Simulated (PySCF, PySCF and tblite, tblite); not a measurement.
**C₂H₈GeN₂: a scan of pyramidal angle**

How do energy and shieldings of C₂H₈GeN₂ (`C=[CH][GeH]([NH2])[NH2]`) change along pyramidal angle?

Computed with tblite 0.8.0 (tight binding) and PySCF 2.14.0 (DFT, with response routines of our own); each step states its level. Atoms count from 0 throughout.

## 1. The molecule as given

13 atoms, charge 0, multiplicity 1; geometry from: force field or distance geometry start.

Bonds of the start (Å): C0–C1 1.34, C0–H5 1.09, C0–H6 1.08, C1–Ge2 1.91, C1–H7 1.10, Ge2–H8 1.55, Ge2–N3 1.88, Ge2–N4 1.86, N3–H10 1.04, N3–H9 1.04, N4–H11 1.05, N4–H12 1.04.

## 2. GFN2-xTB relaxation, start minimum

What the job is given:

```
{"job": {"xc": "GFN2-xTB", "basis": "xTB", "kind": "relax"}, "charge": 0, "multiplicity": 1}
C      2.009000    -0.355800    -0.018000
C      1.061600     0.009400     0.853300
Ge    -0.759600     0.202200     0.326200
N     -0.887300     1.516000    -1.014000
N     -1.408200    -1.417800    -0.331500
H      1.738900    -0.538400    -1.058100
H      3.033000    -0.459500     0.296100
H      1.343400     0.192300     1.902000
H     -1.615100     0.631900     1.545800
H     -1.905800     1.624700    -1.216800
H     -0.567300     2.402600    -0.578100
H     -0.797100    -1.679100    -1.141300
H     -1.250000    -2.127900     0.416700
```

Run with:

```
> OMP_NUM_THREADS=1 python ens_run.py task.json out
```

This one command runs the whole study; its stages follow in the order run.

Standard output:

```text
step      E/eV     max force
  0    -437.29602    1.632
  1    -437.40203    0.874
  2    -437.43314    0.656
  3    -437.45659    0.409
  4    -437.47873    0.499
  5    -437.48800    0.335
  6    -437.50497    0.384
  7    -437.51523    0.333
  8    -437.52872    0.420
  9    -437.53707    0.287
 10    -437.54261    0.170
 11    -437.54647    0.171
 12    -437.55113    0.277
 13    -437.55675    0.328
 14    -437.56194    0.242
 15    -437.56536    0.142
 16    -437.56761    0.168
 17    -437.56987    0.160
 18    -437.57233    0.166
 19    -437.57454    0.169
 20    -437.57644    0.129
 21    -437.57847    0.161
 22    -437.58083    0.185
 23    -437.58306    0.136
 24    -437.58462    0.086
 25    -437.58563    0.075
 26    -437.58664    0.102
 27    -437.58807    0.135
 28    -437.58965    0.118
 29    -437.59069    0.091
 30    -437.59116    0.056
 31    -437.59143    0.054
 32    -437.59175    0.060
 33    -437.59222    0.088
 34    -437.59271    0.072
 35    -437.59306    0.042
 36    -437.59332    0.045
 37    -437.59363    0.069
 38    -437.59404    0.086
 39    -437.59442    0.061
 40    -437.59466    0.039
 41    -437.59481    0.037
 42    -437.59497    0.068
 43    -437.59521    0.085
 44    -437.59548    0.071
 45    -437.59569    0.036
 46    -437.59584    0.034
 47    -437.59599    0.043
 48    -437.59619    0.061
 49    -437.59638    0.053
 50    -437.59650    0.027
 51    -437.59656    0.020
 52    -437.59660    0.019
 53    -437.59666    0.022
 54    -437.59673    0.026
 55    -437.59680    0.023
 56    -437.59685    0.021
 57    -437.59691    0.029
 58    -437.59701    0.036
 59    -437.59722    0.054
 60    -437.59764    0.090
 61    -437.59831    0.120
 62    -437.59909    0.111
 63    -437.59978    0.057
 64    -437.60002    0.074
 65    -437.60019    0.050
 66    -437.60040    0.041
 67    -437.60065    0.033
 68    -437.60073    0.030
 69    -437.60082    0.030
 70    -437.60094    0.030
 71    -437.60107    0.040
 72    -437.60122    0.034
 73    -437.60137    0.036
 74    -437.60153    0.039
 75    -437.60192    0.078
 76    -437.60273    0.127
 77    -437.60394    0.149
 78    -437.60422    0.154
 79    -437.60627    0.127
 80    -437.60696    0.097
 81    -437.60778    0.065
 82    -437.60860    0.077
 83    -437.60923    0.070
 84    -437.61020    0.068
 85    -437.61046    0.054
 86    -437.61087    0.060
 87    -437.61114    0.049
 88    -437.61129    0.038
 89    -437.61142    0.042
 90    -437.61160    0.038
 91    -437.61189    0.041
 92    -437.61211    0.039
 93    -437.61255    0.051
 94    -437.61278    0.039
 95    -437.61294    0.033
 96    -437.61308    0.039
 97    -437.61323    0.037
 98    -437.61342    0.024
 99    -437.61356    0.024
100    -437.61363    0.024
101    -437.61375    0.025
102    -437.61384    0.023
103    -437.61394    0.023
104    -437.61405    0.032
105    -437.61419    0.046
106    -437.61432    0.040
107    -437.61441    0.025
108    -437.61448    0.018
109    -437.61454    0.021
110    -437.61461    0.026
111    -437.61466    0.025
112    -437.61471    0.019
113    -437.61475    0.016
114    -437.61478    0.012
115    -437.61481    0.012
116    -437.61483    0.010
117    -437.61484    0.013
118    -437.61486    0.010
119    -437.61487    0.008
120    -437.61487    0.008
121    -437.61488    0.008
122    -437.61489    0.008
123    -437.61490    0.006
124    -437.61490    0.005
125    -437.61491    0.005
126    -437.61491    0.005
127    -437.61491    0.004
128    -437.61491    0.002
```

Relaxing gained 0.319 eV and moved the atoms by 0.48 Å on average (rms).

## 3. Relaxed scan, pyramidal angle

What the job is given:

```
{"job": {"xc": "GFN2-xTB", "basis": "xTB", "coordinate": [["t", [10, 2, 9, 3], 0.3333333333333333], ["t", [2, 9, 10, 3], 0.3333333333333333], ["t", [9, 10, 2, 3], 0.3333333333333333]], "kind": "drive"}, "charge": 0, "multiplicity": 1}
C      2.155312     0.026837     0.030603
C      1.156873    -0.159739     0.875403
Ge    -0.731385     0.140346     0.410625
N     -0.774367     1.235907    -1.039638
N     -1.675249    -1.305438    -0.170134
H      1.973685     0.385993    -0.970250
H      3.187072    -0.158802     0.292641
H      1.367206    -0.521235     1.874364
H     -1.502934     0.609208     1.637104
H     -1.688151     1.351277    -1.454390
H     -0.356935     2.148434    -0.928171
H     -1.356309    -1.677378    -1.054579
H     -1.759206    -2.074923     0.478695
```

Standard output:

```text
point  coordinate     E/eV
  0     29.200     -437.61488
  1     37.000     -437.59090
```

## 4. Relaxed scan, pyramidal angle

job is that of step 3.

Standard output:

```text
point  coordinate     E/eV
  0     20.800     -437.60076
  1     10.600     -437.56959
  2      0.200     -437.54636
  3    -10.200     -437.53982
  4    -20.500     -437.54627
  5    -29.000     -437.54591
  6    -36.900     -437.51346
```

The highest point is number 6, 2.0 kcal/mol above the first.

## 5. Shieldings, coordinate held at -36.9: PBE/pcSseg-1

What the job is given:

```
{"job": {"kind": "nmr", "xc": "PBE", "basis": "pcSseg-1", "every": 1, "pop": false}, "charge": 0, "multiplicity": 1}
C      2.131229     0.049352    -0.010362
C      1.150288    -0.133484     0.855314
Ge    -0.766396     0.172157     0.469308
N     -1.040807     1.537857    -0.725030
N     -1.662831    -1.270763    -0.213089
H      1.945999     0.414628    -1.010514
H      3.166915    -0.145157     0.227842
H      1.385172    -0.500215     1.845856
H     -1.503414     0.500931     1.742147
H     -1.525501     1.177469    -1.539402
H     -0.164150     1.903782    -1.078188
H     -1.267109    -1.678608    -1.050122
H     -1.837486    -2.021531     0.439565
```

Standard output:

```text
coarse grid: 47792 points
cycle   1  E = -2266.5269453971  dE = -2.809e-01  |g| = 1.336e+00  |ddm| = 3.380e+00
cycle   2  E = -2266.0727285196  dE =  4.542e-01  |g| = 2.001e+00  |ddm| = 2.357e+00
cycle   3  E = -2266.7089870024  dE = -6.363e-01  |g| = 3.394e-01  |ddm| = 1.898e+00
cycle   4  E = -2266.7326591134  dE = -2.367e-02  |g| = 1.201e-01  |ddm| = 3.779e-01
cycle   5  E = -2266.7350503835  dE = -2.391e-03  |g| = 4.867e-02  |ddm| = 1.347e-01
cycle   6  E = -2266.7355828596  dE = -5.325e-04  |g| = 1.952e-02  |ddm| = 4.766e-02
cycle   7  E = -2266.7356883668  dE = -1.055e-04  |g| = 2.660e-03  |ddm| = 1.926e-02
cycle   8  E = -2266.7356903374  dE = -1.971e-06  |g| = 7.969e-04  |ddm| = 3.314e-03
final grid: 100416 points
cycle   9  E = -2266.7356894131  dE =  2.585e-07  |g| = 1.504e-03  |ddm| = 3.538e-03
cycle  10  E = -2266.7356877193  dE =  1.694e-06  |g| = 3.129e-03  |ddm| = 3.840e-03
cycle  11  E = -2266.7356898971  dE = -2.178e-06  |g| = 3.283e-04  |ddm| = 2.642e-03
cycle  12  E = -2266.7356899195  dE = -2.238e-08  |g| = 6.293e-05  |ddm| = 3.044e-04
cycle  13  E = -2266.7356899204  dE = -9.554e-10  |g| = 1.908e-05  |ddm| = 5.808e-05
converged SCF energy = -2266.7356899204

GIAO shielding tensors (ppm)
atom      isotropic    diamagn.    paramagn.     s11        s22        s33       span
  0 C       49.067     255.139    -206.072    -68.561     51.388    164.375    232.936
  1 C       30.754     260.926    -230.172    -84.260     21.669    154.852    239.112
  2 Ge    1260.351    2756.288   -1495.937   1204.159   1230.513   1346.380    142.221
  3 N      259.780     319.249     -59.469    205.363    268.051    305.927    100.564
  4 N      240.453     319.006     -78.553    204.691    257.224    259.446     54.755
  5 H       25.722      33.656      -7.933     21.952     24.581     30.634      8.682
  6 H       25.292      29.261      -3.969     22.539     24.675     28.663      6.124
  7 H       24.876      32.076      -7.200     22.145     24.680     27.802      5.656
  8 H       26.399      29.009      -2.610     19.865     20.773     38.561     18.696
  9 H       32.173      31.885       0.288     24.391     28.770     43.357     18.967
 10 H       31.647      33.041      -1.394     23.394     28.076     43.472     20.079
 11 H       31.836      33.196      -1.360     24.738     28.092     42.677     17.940
 12 H       31.388      31.469      -0.081     23.640     26.748     43.775     20.135
```

Run time: 18 s. Hardware: 1 thread of INTEL XEON PLATINUM 8581C at 2.30GHz, shared host; peak memory 0.67 GiB.

Key values: HOMO -5.61 eV, LUMO -1.33 eV; dipole 2.47 D.

## 6. Shieldings, coordinate held at 0.2: PBE/pcSseg-1

What the job is given:

```
{"job": {"kind": "nmr", "xc": "PBE", "basis": "pcSseg-1", "every": 1, "pop": false}, "charge": 0, "multiplicity": 1}
C      2.151196     0.040423     0.008390
C      1.163532    -0.145755     0.865618
Ge    -0.741411     0.134686     0.441708
N     -0.888668     1.336319    -0.873321
N     -1.675419    -1.299259    -0.187151
H      1.961571     0.389392    -0.995281
H      3.187307    -0.135330     0.259709
H      1.391863    -0.496936     1.864116
H     -1.490954     0.527112     1.703085
H     -1.637265     1.314804    -1.540740
H     -0.253951     2.096946    -1.027596
H     -1.315221    -1.704109    -1.040844
H     -1.832114    -2.049888     0.470114
```

Standard output:

```text
coarse grid: 47792 points
cycle   1  E = -2266.5246314787  dE = -2.394e-01  |g| = 1.343e+00  |ddm| = 3.403e+00
cycle   2  E = -2266.0780171881  dE =  4.466e-01  |g| = 1.998e+00  |ddm| = 2.336e+00
cycle   3  E = -2266.7116629566  dE = -6.336e-01  |g| = 3.211e-01  |ddm| = 1.888e+00
cycle   4  E = -2266.7328247789  dE = -2.116e-02  |g| = 1.150e-01  |ddm| = 3.558e-01
cycle   5  E = -2266.7349299011  dE = -2.105e-03  |g| = 4.491e-02  |ddm| = 1.290e-01
cycle   6  E = -2266.7353873339  dE = -4.574e-04  |g| = 1.760e-02  |ddm| = 4.640e-02
cycle   7  E = -2266.7354705979  dE = -8.326e-05  |g| = 3.184e-03  |ddm| = 1.756e-02
cycle   8  E = -2266.7354728706  dE = -2.273e-06  |g| = 1.668e-03  |ddm| = 3.896e-03
final grid: 100416 points
cycle   9  E = -2266.7354907829  dE =  1.976e-06  |g| = 3.452e-03  |ddm| = 4.495e-03
cycle  10  E = -2266.7354804540  dE =  1.033e-05  |g| = 7.593e-03  |ddm| = 8.742e-03
cycle  11  E = -2266.7354933361  dE = -1.288e-05  |g| = 5.545e-04  |ddm| = 6.086e-03
cycle  12  E = -2266.7354934138  dE = -7.767e-08  |g| = 1.091e-04  |ddm| = 5.043e-04
cycle  13  E = -2266.7354934167  dE = -2.934e-09  |g| = 2.083e-05  |ddm| = 9.947e-05
cycle  14  E = -2266.7354934168  dE = -7.412e-11  |g| = 3.717e-06  |ddm| = 2.020e-05
converged SCF energy = -2266.7354934168

GIAO shielding tensors (ppm)
atom      isotropic    diamagn.    paramagn.     s11        s22        s33       span
  0 C       47.965     254.842    -206.878    -70.431     48.755    165.570    236.001
  1 C       32.347     260.372    -228.025    -81.018     24.008    154.050    235.068
  2 Ge    1274.665    2755.320   -1480.655   1232.277   1239.839   1351.878    119.601
  3 N      266.087     319.687     -53.600    205.728    275.750    316.783    111.056
  4 N      243.672     318.804     -75.132    204.844    260.239    265.933     61.089
  5 H       25.468      33.304      -7.836     21.785     24.130     30.488      8.703
  6 H       25.278      29.108      -3.830     22.472     24.778     28.585      6.113
  7 H       25.050      31.929      -6.879     22.508     24.901     27.740      5.232
  8 H       25.973      28.569      -2.597     19.473     20.242     38.203     18.730
  9 H       31.839      31.672       0.167     23.304     27.912     44.302     20.997
 10 H       31.959      32.823      -0.864     23.388     27.336     45.153     21.766
 11 H       31.794      32.775      -0.981     24.455     28.059     42.868     18.413
 12 H       31.561      31.320       0.241     23.909     26.886     43.888     19.979
```

Run time: 19 s. Hardware: 1 thread of INTEL XEON PLATINUM 8581C at 2.30GHz, shared host; peak memory 0.63 GiB.

In short: HOMO -5.36 eV, LUMO -1.19 eV; dipole 1.21 D.

## 7. Shieldings, coordinate held at 37: PBE/pcSseg-1

What the job is given:

```
{"job": {"kind": "nmr", "xc": "PBE", "basis": "pcSseg-1", "every": 1, "pop": false}, "charge": 0, "multiplicity": 1}
C      2.162437     0.027022     0.024645
C      1.166196    -0.163287     0.871503
Ge    -0.718472     0.139958     0.392354
N     -0.742972     1.218590    -1.095430
N     -1.674276    -1.307843    -0.165522
H      1.975618     0.384365    -0.975944
H      3.195722    -0.153268     0.283991
H      1.376673    -0.520564     1.871845
H     -1.496862     0.650426     1.597399
H     -1.702179     1.359625    -1.393091
H     -0.392964     2.145643    -0.881587
H     -1.367419    -1.683207    -1.052828
H     -1.753745    -2.075796     0.485526
```

Standard output:

```text
coarse grid: 47792 points
cycle   1  E = -2266.5302103201  dE = -2.771e-01  |g| = 1.336e+00  |ddm| = 3.374e+00
cycle   2  E = -2266.0516823486  dE =  4.785e-01  |g| = 2.025e+00  |ddm| = 2.308e+00
cycle   3  E = -2266.7108010255  dE = -6.591e-01  |g| = 3.440e-01  |ddm| = 1.882e+00
cycle   4  E = -2266.7357477480  dE = -2.495e-02  |g| = 1.244e-01  |ddm| = 3.761e-01
cycle   5  E = -2266.7380992518  dE = -2.352e-03  |g| = 5.650e-02  |ddm| = 1.375e-01
cycle   6  E = -2266.7388546467  dE = -7.554e-04  |g| = 1.951e-02  |ddm| = 5.300e-02
cycle   7  E = -2266.7389605234  dE = -1.059e-04  |g| = 2.682e-03  |ddm| = 2.031e-02
cycle   8  E = -2266.7389623857  dE = -1.862e-06  |g| = 8.782e-04  |ddm| = 3.259e-03
final grid: 100416 points
cycle   9  E = -2266.7390142070  dE =  1.909e-07  |g| = 1.341e-03  |ddm| = 2.568e-03
cycle  10  E = -2266.7390132323  dE =  9.746e-07  |g| = 2.441e-03  |ddm| = 3.312e-03
cycle  11  E = -2266.7390145989  dE = -1.367e-06  |g| = 3.495e-04  |ddm| = 2.249e-03
cycle  12  E = -2266.7390146251  dE = -2.622e-08  |g| = 4.154e-05  |ddm| = 3.038e-04
cycle  13  E = -2266.7390146255  dE = -3.747e-10  |g| = 2.001e-05  |ddm| = 5.054e-05
converged SCF energy = -2266.7390146255

GIAO shielding tensors (ppm)
atom      isotropic    diamagn.    paramagn.     s11        s22        s33       span
  0 C       46.396     254.766    -208.370    -71.677     44.840    166.025    237.702
  1 C       34.801     260.374    -225.573    -77.203     26.717    154.889    232.092
  2 Ge    1262.437    2756.057   -1493.620   1207.779   1244.658   1334.873    127.094
  3 N      256.524     315.594     -59.070    211.378    260.460    297.734     86.356
  4 N      245.521     318.855     -73.334    209.515    259.486    267.563     58.048
  5 H       25.257      32.800      -7.544     21.619     23.524     30.627      9.008
  6 H       25.230      29.032      -3.802     22.446     24.787     28.458      6.012
  7 H       25.105      31.964      -6.858     22.741     24.831     27.744      5.003
  8 H       25.870      29.023      -3.153     19.893     19.979     37.738     17.845
  9 H       31.723      30.383       1.340     23.685     28.195     43.287     19.602
 10 H       32.123      31.434       0.689     24.331     27.519     44.519     20.188
 11 H       31.698      32.602      -0.903     24.181     28.271     42.644     18.464
 12 H       31.623      31.480       0.143     23.925     27.002     43.940     20.014
```

Wall time 18 s (1 thread of INTEL XEON PLATINUM 8581C at 2.30GHz, shared host); peak memory 0.69 GiB.

This run: HOMO -5.56 eV, LUMO -1.18 eV; dipole 0.49 D.

(Continued in part 2 of 4.)

Hardware for the timed runs behind this: one thread of Intel Xeon Platinum 8581C. The machines were shared with other jobs.
